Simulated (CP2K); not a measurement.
# TiH3SO2F (SMILES [OH][Ti]([OH])([F])[SH]): PM6

Aim: the energy change on altering one bond length of TiH3SO2F at PM6, from 2 runs. 

Program for the calculation: CP2K 2026.2.

**1. The structure to begin with**

TiH3SO2F has 8 atoms, charge 0, and is taken as a singlet. SMILES: `[OH][Ti]([OH])([F])[SH]`. The shape comes from GFN2-xTB, which is rough for such elements, and wasn't checked as a minimum. This is one conformer, not always the lowest.

Bond lengths: O1–Ti2 1.689 Å, Ti2–O3 1.680 Å, Ti2–F4 1.726 Å, Ti2–S5 2.305 Å, O1–H6 0.959 Å, O3–H7 0.958 Å, S5–H8 1.343 Å. Angles: O1–Ti2–O3 121.7°, O1–Ti2–F4 111.0°, O1–Ti2–S5 102.4°, O3–Ti2–F4 115.3°, O3–Ti2–S5 102.3°, F4–Ti2–S5 100.0°, Ti2–O1–H6 166.9°, Ti2–O3–H7 175.4°, Ti2–S5–H8 91.1°.

**2. A single-point energy at PM6**

Input file qs.inp:

```
&GLOBAL
  PROJECT_NAME qs
  RUN_TYPE ENERGY
  PRINT_LEVEL MEDIUM
&END GLOBAL

&FORCE_EVAL
  METHOD Quickstep
  &DFT
    CHARGE 0
    MULTIPLICITY 1
    &QS
      METHOD PM6
      EPS_DEFAULT 1.0E-10
      &SE
        &COULOMB
          CUTOFF [angstrom] 50
          RC_RANGE [angstrom] 0
        &END COULOMB
        &EXCHANGE
          CUTOFF [angstrom] 50
          RC_RANGE [angstrom] 0
        &END EXCHANGE
      &END SE
    &END QS
    &POISSON
      PERIODIC NONE
      POISSON_SOLVER ANALYTIC
    &END POISSON
    &SCF
      SCF_GUESS ATOMIC
      EPS_SCF 1.0E-07
      MAX_SCF 80
      &DIAGONALIZATION
        ALGORITHM STANDARD
      &END DIAGONALIZATION
      &MIXING
        METHOD DIRECT_P_MIXING
        ALPHA 0.4
      &END MIXING
    &END SCF
    &PRINT
      &MOMENTS
        PERIODIC F
        REFERENCE COM
        MAX_MOMENT 1
      &END MOMENTS
      &MO ON
        ENERGIES T
        OCCUPATION_NUMBERS T
        NDIGITS 6
        &EACH
          QS_SCF 0
        &END EACH
        ADD_LAST NUMERIC
      &END MO
      &HIRSHFELD OFF
      &END HIRSHFELD
    &END PRINT
  &END DFT
  &SUBSYS
    &CELL
      ABC [angstrom] 14.8 13.8 13
      PERIODIC NONE
    &END CELL
    &COORD
      O     -0.655280     1.433920    -0.122610
      Ti     0.199610    -0.010060    -0.315230
      O      1.802710    -0.158490     0.164800
      F     -0.195700    -0.769230    -1.814030
      S     -0.884930    -1.424790     1.146130
      H     -0.941410     2.339580     0.007850
      H      2.722350    -0.167250     0.434670
      H     -2.047340    -1.243690     0.498410
    &END COORD
    &TOPOLOGY
      &CENTER_COORDINATES
      &END CENTER_COORDINATES
    &END TOPOLOGY
  &END SUBSYS
&END FORCE_EVAL
```

On the command line:

```bash
$ OMP_NUM_THREADS=1 cp2k.psmp -i qs.inp > qs.out 2>&1
```

Log:

```text
CP2K| version string:                                       CP2K version 2026.2
[...]
 GLOBAL| Method name                                                        CP2K
[...]
 GLOBAL| Run type                                                         ENERGY
[...]
                             - Atoms:                                          8
[...]
                             - Spherical basis functions:                     33
[...]
 Number of electrons:                                                         32
[...]
     1 P_Mix/Diag. 0.40E+00    0.0     0.85136483       -43.6729168397 -4.37E+01
[...]
    37 DIIS/Diag.  0.41E-07    0.0     0.00000009       -49.3511634957  2.84E-14
  *** SCF run converged in    37 steps ***
  Core-core repulsion energy [eV]:                           2069.51728674586502
  Core Hamiltonian energy [eV]:                             -2252.77985917599835
  Two-electron integral energy [eV]:                        -2319.30176243604910
  Electronic energy [eV]:                                   -3412.43074039402336
  Total energy [eV]:                                        -1342.91345364815788
  Atomic reference energy [eV]:                              1331.86805272782794
  Heat of formation [kcal/mol]:                              -254.71301642663553
[...]
 SE_DIPOLE| Moment [Debye]         -2.41818961      -4.43602970      -0.20488746
 SE_DIPOLE| Derivative [a.u.]       0.00000000       0.00000000       0.00000000
 ENERGY| Total FORCE_EVAL ( QS ) energy [hartree]            -49.351163495663123
[...]
```

Run time: 1.3 s. Hardware: 1 thread of AMD EPYC 7R43 (Zen 3), shared host; peak memory 0.18 GiB.

**3. The distorted shape, same level**

Input file qs.inp:

```
&global
   project qs
   run_type ENERGY
   print_level MEDIUM
&end global

&force_eval
   method Quickstep
   &dft
      ! Quickstep
      &qs
         method PM6
         eps_default 1.0E-10
         &se
            &coulomb
               cutoff [angstrom] 50
               rc_range [angstrom] 0
            &end coulomb
            &exchange
               cutoff [angstrom] 50
               rc_range [angstrom] 0
            &end exchange
         &end se
      &end qs
      ! isolated system
      &poisson
         periodic NONE
         poisson_solver ANALYTIC
      &end poisson
      ! SCF settings
      &scf
         scf_guess ATOMIC
         eps_scf 1.0E-07
         max_scf 80
         &diagonalization
            algorithm STANDARD
         &end diagonalization
         &mixing
            method DIRECT_P_MIXING
            alpha 0.4
         &end mixing
      &end scf
      ! extra output
      &print
         &moments
            periodic F
            reference COM
            max_moment 1
         &end moments
         &mo ON
            energies T
            occupation_numbers T
            ndigits 6
            &each
               qs_scf 0
            &end each
            add_last NUMERIC
         &end mo
         &hirshfeld OFF
         &end hirshfeld
      &end print
   &end dft
   ! atoms, cell and kinds
   &subsys
      ! box in angstrom
      &cell
         abc 14.8 13.8 13.1
         periodic NONE
      &end cell
      &coord
         O     -0.615744     1.509846     0.027288
         Ti     0.239146     0.065866    -0.165332
         O      1.842246    -0.082564     0.314698
         F     -0.195700    -0.769230    -1.814030
         S     -0.845394    -1.348864     1.296028
         H     -0.901874     2.415506     0.157748
         H      2.761886    -0.091324     0.584568
         H     -2.007804    -1.167764     0.648308
      &end coord
      &topology
         &center_coordinates
         &end center_coordinates
      &end topology
   &end subsys
&end force_eval
```

On the command line:

```bash
$ OMP_NUM_THREADS=1 cp2k.psmp -i qs.inp > qs.out 2>&1
```

Log:

```text
CP2K| version string:                                       CP2K version 2026.2
[...]
 GLOBAL| Method name                                                        CP2K
[...]
 GLOBAL| Run type                                                         ENERGY
[...]
                             - Atoms:                                          8
[...]
                             - Spherical basis functions:                     33
[...]
 Number of electrons:                                                         32
[...]
     1 P_Mix/Diag. 0.40E+00    0.0     0.88344250       -43.7611854602 -4.38E+01
[...]
    38 DIIS/Diag.  0.41E-07    0.0     0.00000005       -49.3531724304 -7.11E-14
  *** SCF run converged in    38 steps ***
  Core-core repulsion energy [eV]:                           2035.43638321692492
  Core Hamiltonian energy [eV]:                             -2255.72639338336739
  Two-electron integral energy [eV]:                        -2245.35621875314246
  Electronic energy [eV]:                                   -3378.40450275993862
  Total energy [eV]:                                        -1342.96811954301370
  Atomic reference energy [eV]:                              1331.86805272782794
  Heat of formation [kcal/mol]:                              -255.97364200961349
[...]
 SE_DIPOLE| Moment [Debye]         -2.50121996      -4.72136371      -1.27142750
 SE_DIPOLE| Derivative [a.u.]       0.00000000       0.00000000       0.00000000
 ENERGY| Total FORCE_EVAL ( QS ) energy [hartree]            -49.353172430421608
[...]
```

Run time: 1.3 s. Hardware: 1 thread of AMD EPYC 7R43 (Zen 3), shared host; peak memory 0.18 GiB.

**4. Results**

Level: PM6.

| quantity | value |
| --- | --- |
| first shape: total energy | -49.35116 Eh |
| first shape: dipole moment | 5.06 D |
| first shape: HOMO energy | -8.95 eV |
| first shape: heat of formation | -254.7 kcal/mol |
| distorted shape: total energy | -49.35317 Eh |
| distorted shape: dipole moment | 5.49 D |
| distorted shape: HOMO energy | -9.09 eV |
| distorted shape: heat of formation | -256.0 kcal/mol |
| energy change with the Ti2–F4 bond stretched from 1.726 to 1.899 Å | -0.055 eV |

With the Ti2–F4 bond stretched from 1.726 to 1.899 Å the energy falls by 0.05 eV (1.3 kcal/mol). The first shape isn't relaxed at this level, so the change isn't measured from a minimum. Mulliken charges (first shape) run from -0.54 on S5 to +0.86 on Ti2. Mulliken charges (distorted shape) run from -0.52 on S5 to +0.89 on Ti2.
